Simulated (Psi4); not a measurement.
# SnNH4F (SMILES [NH2][SnH2][F]) at B3LYP/def2-SVP (core potential)

Aim: the vertical singlet–triplet gap of SnNH4F at B3LYP/def2-SVP (core potential), from 2 runs. 

Program for the calculation: Psi4 1.11.

1 further run of the same task is left out (set aside as unsound or not needed).

**1. The molecule**

SnNH4F has 7 atoms, charge 0, and is taken as a singlet. SMILES: `[NH2][SnH2][F]`. Geometry: relaxed at PBE0-D4/def2-TZVP. This is one conformer, not always the lowest.

Bond lengths: N1–Sn2 1.995 Å, Sn2–F3 1.926 Å, N1–H4 1.008 Å, N1–H5 1.008 Å, Sn2–H6 1.699 Å, Sn2–H7 1.699 Å. Angles: N1–Sn2–F3 105.2°, N1–Sn2–H6 111.6°, N1–Sn2–H7 111.8°, F3–Sn2–H6 103.8°, F3–Sn2–H7 103.8°, Sn2–N1–H4 117.7°, Sn2–N1–H5 117.8°, H6–Sn2–H7 119.0°, H4–N1–H5 110.3°.

**2. Energy and gradient at B3LYP/def2-SVP (core potential)**

The input, job.in:

```
memory 2200 MB

molecule {
  N
  Sn 1 r2
  F 2 r3 1 a3
  H 1 r4 2 a4 3 d4
  H 1 r5 4 a5 2 d5
  H 2 r6 3 a6 1 d6
  H 2 r7 6 a7 3 d7

  r2 = 1.994971
  r3 = 1.925569
  a3 = 105.17382
  r4 = 1.008162
  a4 = 117.73823
  d4 = 112.38089
  r5 = 1.008049
  a5 = 110.28545
  d5 = -139.07396
  r6 = 1.699426
  a6 = 103.84439
  d6 = 117.41838
  r7 = 1.699475
  a7 = 119.00439
  d7 = -114.652
  units angstrom
  symmetry c1
  no_reorient
  no_com
}

set globals {
  basis def2-SVP
  reference rks
  puream true
  e_convergence 1e-09
  d_convergence 1e-08
  scf_type pk
  dft_radial_points 99
  dft_spherical_points 590
}

e, wfn = gradient('b3lyp', return_wfn=True)
oeprop(wfn, 'MAYER_INDICES', 'DIPOLE', 'QUADRUPOLE', title='B3LYP')
```

Run with:

```bash
$ psi4 -n 1 job.in job.out
```

job.out:

```text
[...]
    !!!  WARNING: ECP capability is in beta. Please check occupations closely.  !!!
[...]
  Running in c1 symmetry.
[...]
  Nuclear repulsion =  145.283363463681155
[...]
  Multiplicity = 1
[...]
  Nalpha       = 21
  Nbeta        = 21
[...]
    Number of basis functions: 74
[...]
   @RKS iter   1:  -370.92158451270308   -1.33717e+00   1.19888e-02 ADIIS/DIIS
[...]
   @RKS iter  11:  -371.25159968837403   -3.24007e-12   6.84640e-09 DIIS
[...]
    Orbital Energies [Eh]
    ---------------------
    Doubly Occupied:
       1A    -24.611221     2A    -14.315499     3A     -5.119310
       4A     -3.461823     5A     -3.460329     6A     -3.459888
       7A     -1.103989     8A     -1.049879     9A     -1.045708
      10A     -1.042176    11A     -1.041621    12A     -1.012582
      13A     -0.822993    14A     -0.525211    15A     -0.486493
      16A     -0.389576    17A     -0.377426    18A     -0.373678
      19A     -0.338237    20A     -0.324021    21A     -0.261620
[...]
  @RKS Final Energy:  -371.25159968837403
   => Energetics <=
    Nuclear Repulsion Energy =            145.2833634636811553
    One-Electron Energy =                -882.4823634755994135
    Two-Electron Energy =                 395.9696583647059356
    DFT Exchange-Correlation Energy =     -30.0222580411616704
    Empirical Dispersion Energy =           0.0000000000000000
    VV10 Nonlocal Energy =                  0.0000000000000000
    Total Energy =                       -371.2515996883740286
[...]
  -Total Gradient:
     Atom            X                  Y                   Z
    ------   -----------------  -----------------  -----------------
       1        0.000109298678     0.002790927763     0.004364317888
       2       -0.000004864207    -0.008852577585    -0.005417972734
       3        0.000008318865     0.013952212269    -0.004162835019
       4        0.006185780255    -0.001955823967     0.003955167289
       5       -0.006292274264    -0.001919971507     0.003998313506
       6        0.003289400934    -0.001972287421    -0.001412691278
       7       -0.003293688737    -0.001971046932    -0.001423381826
[...]
 Multipole Moments:
 ------------------------------------------------------------------------------------
     Multipole            Electronic (a.u.)      Nuclear  (a.u.)        Total (a.u.)
 ------------------------------------------------------------------------------------
 L = 1.  Multiply by 2.5417464519 to convert [e a0] to [Debye]
 Dipole X            :         -0.0022883            0.0048132            0.0025249
 Dipole Y            :         12.6021265          -11.1984498            1.4036766
 Dipole Z            :         13.1247277          -13.5996154           -0.4748877
 Magnitude           :                                                    1.4818343
 L = 2.  Multiply by 1.3450342976 to convert [e a0^2] to [Debye ang]
 Quadrupole XX       :        -46.3514997           20.2017852          -26.1497145
 Quadrupole XY       :          0.0206966           -0.0330749           -0.0123782
[...]
```

Run time: 14 s. Hardware: 1 thread of Intel Xeon Platinum 8488C (Sapphire Rapids), shared host; peak memory 0.96 GiB.

**3. The triplet: a single-point energy at UB3LYP/def2-SVP (core potential)**

The input, fh4nsn.inp:

```
memory 2.2 GB

molecule system {
  0 3
  N     -0.824600     0.088300    -0.943000
  Sn     0.497700    -0.065100     0.542900
  F      0.233900    -1.827500     1.272400
  H     -1.584200     0.741400    -0.829600
  H     -0.469500     0.125500    -1.885700
  H      0.113100     0.971100     1.833800
  H      2.094900    -0.101800    -0.036600
  symmetry c1
  no_reorient
  no_com
}

set basis def2-SVP
set reference uks
set puream true
set e_convergence 1e-09
set d_convergence 1e-08
set scf_type pk
set dft_radial_points 99
set dft_spherical_points 590
set maxiter 100

E, wfn = energy('b3lyp', return_wfn=True)
oeprop(wfn, 'DIPOLE', 'MULLIKEN_CHARGES', 'WIBERG_LOWDIN_INDICES')
```

Run with:

```bash
$ psi4 fh4nsn.inp fh4nsn.out -n 1
```

fh4nsn.out, shortened:

```text
[...]
    !!!  WARNING: ECP capability is in beta. Please check occupations closely.  !!!
[...]
  Running in c1 symmetry.
[...]
  Nuclear repulsion =  145.283382765587589
[...]
  Multiplicity = 3
[...]
  Nalpha       = 22
  Nbeta        = 20
[...]
    Number of basis functions: 74
[...]
   @UKS iter   1:  -370.55156913993926   -9.86726e-01   1.33676e-02 DIIS/ADIIS
[...]
   @UKS iter  20:  -371.05100966612224   -6.25278e-13   4.07185e-09 DIIS
[...]
   @S^2 Observed:                2.003559245E+00
[...]
  @UKS Final Energy:  -371.05100966612224
   => Energetics <=
    Nuclear Repulsion Energy =            145.2833827655875893
    One-Electron Energy =                -881.4509056477952527
    Two-Electron Energy =                 395.1045168268695420
    DFT Exchange-Correlation Energy =     -29.9880036107841406
    Empirical Dispersion Energy =           0.0000000000000000
    VV10 Nonlocal Energy =                  0.0000000000000000
    Total Energy =                       -371.0510096661222406
[...]
 Multipole Moments:
 ------------------------------------------------------------------------------------
     Multipole            Electronic (a.u.)      Nuclear  (a.u.)        Total (a.u.)
 ------------------------------------------------------------------------------------
 L = 1.  Multiply by 2.5417464519 to convert [e a0] to [Debye]
 Dipole X            :        -14.5089160           14.0531373           -0.4557787
 Dipole Y            :         30.2690233          -29.3387540            0.9302693
 Dipole Z            :        -31.0168982           30.0018589           -1.0150393
 Magnitude           :                                                    1.4503241
[...]
  Mulliken Charges: (a.u.)
   Center  Symbol    Alpha    Beta     Spin     Total
       1     N     3.87687  2.97477  0.90211  0.14836
       2    SN    11.03485 10.51757  0.51729  0.44758
       3     F     4.73155  4.69849  0.03306 -0.43004
       4     H     0.56907  0.41025  0.15882  0.02067
       5     H     0.56878  0.41028  0.15850  0.02094
       6     H     0.60900  0.49499  0.11400 -0.10399
       7     H     0.60987  0.49366  0.11621 -0.10353
   Total alpha = 22.00000, Total beta = 20.00000, Total charge =  0.00000
  Wiberg Bond Indices using Orthogonal Lowdin Orbitals:
[...]
```

Run time: 24 s. Hardware: 1 thread of Intel Xeon Platinum 8488C (Sapphire Rapids), shared host; peak memory 0.96 GiB.

**4. Outcome**

Level: B3LYP/def2-SVP (core potential).

| quantity | value |
| --- | --- |
| singlet: total energy | -371.25160 Eh |
| singlet: dipole moment | 3.77 D |
| singlet: HOMO energy | -7.12 eV |
| singlet: LUMO energy | -0.07 eV |
| singlet: HOMO–LUMO gap | 7.05 eV |
| singlet: largest force on an atom | 0.749 eV/Å |
| triplet: total energy | -371.05101 Eh |
| triplet: dipole moment | 3.69 D |
| triplet: HOMO energy (highest over α and β) | -2.30 eV |
| triplet: ⟨S²⟩ | 2.004 |
| vertical energy of the triplet above the singlet | 5.458 eV |

In words: At this shape the triplet lies 5.46 eV (527 kJ/mol) above the singlet. The largest force (singlet) is 0.75 eV/Å: the shape isn't a stationary point for this species at this level.
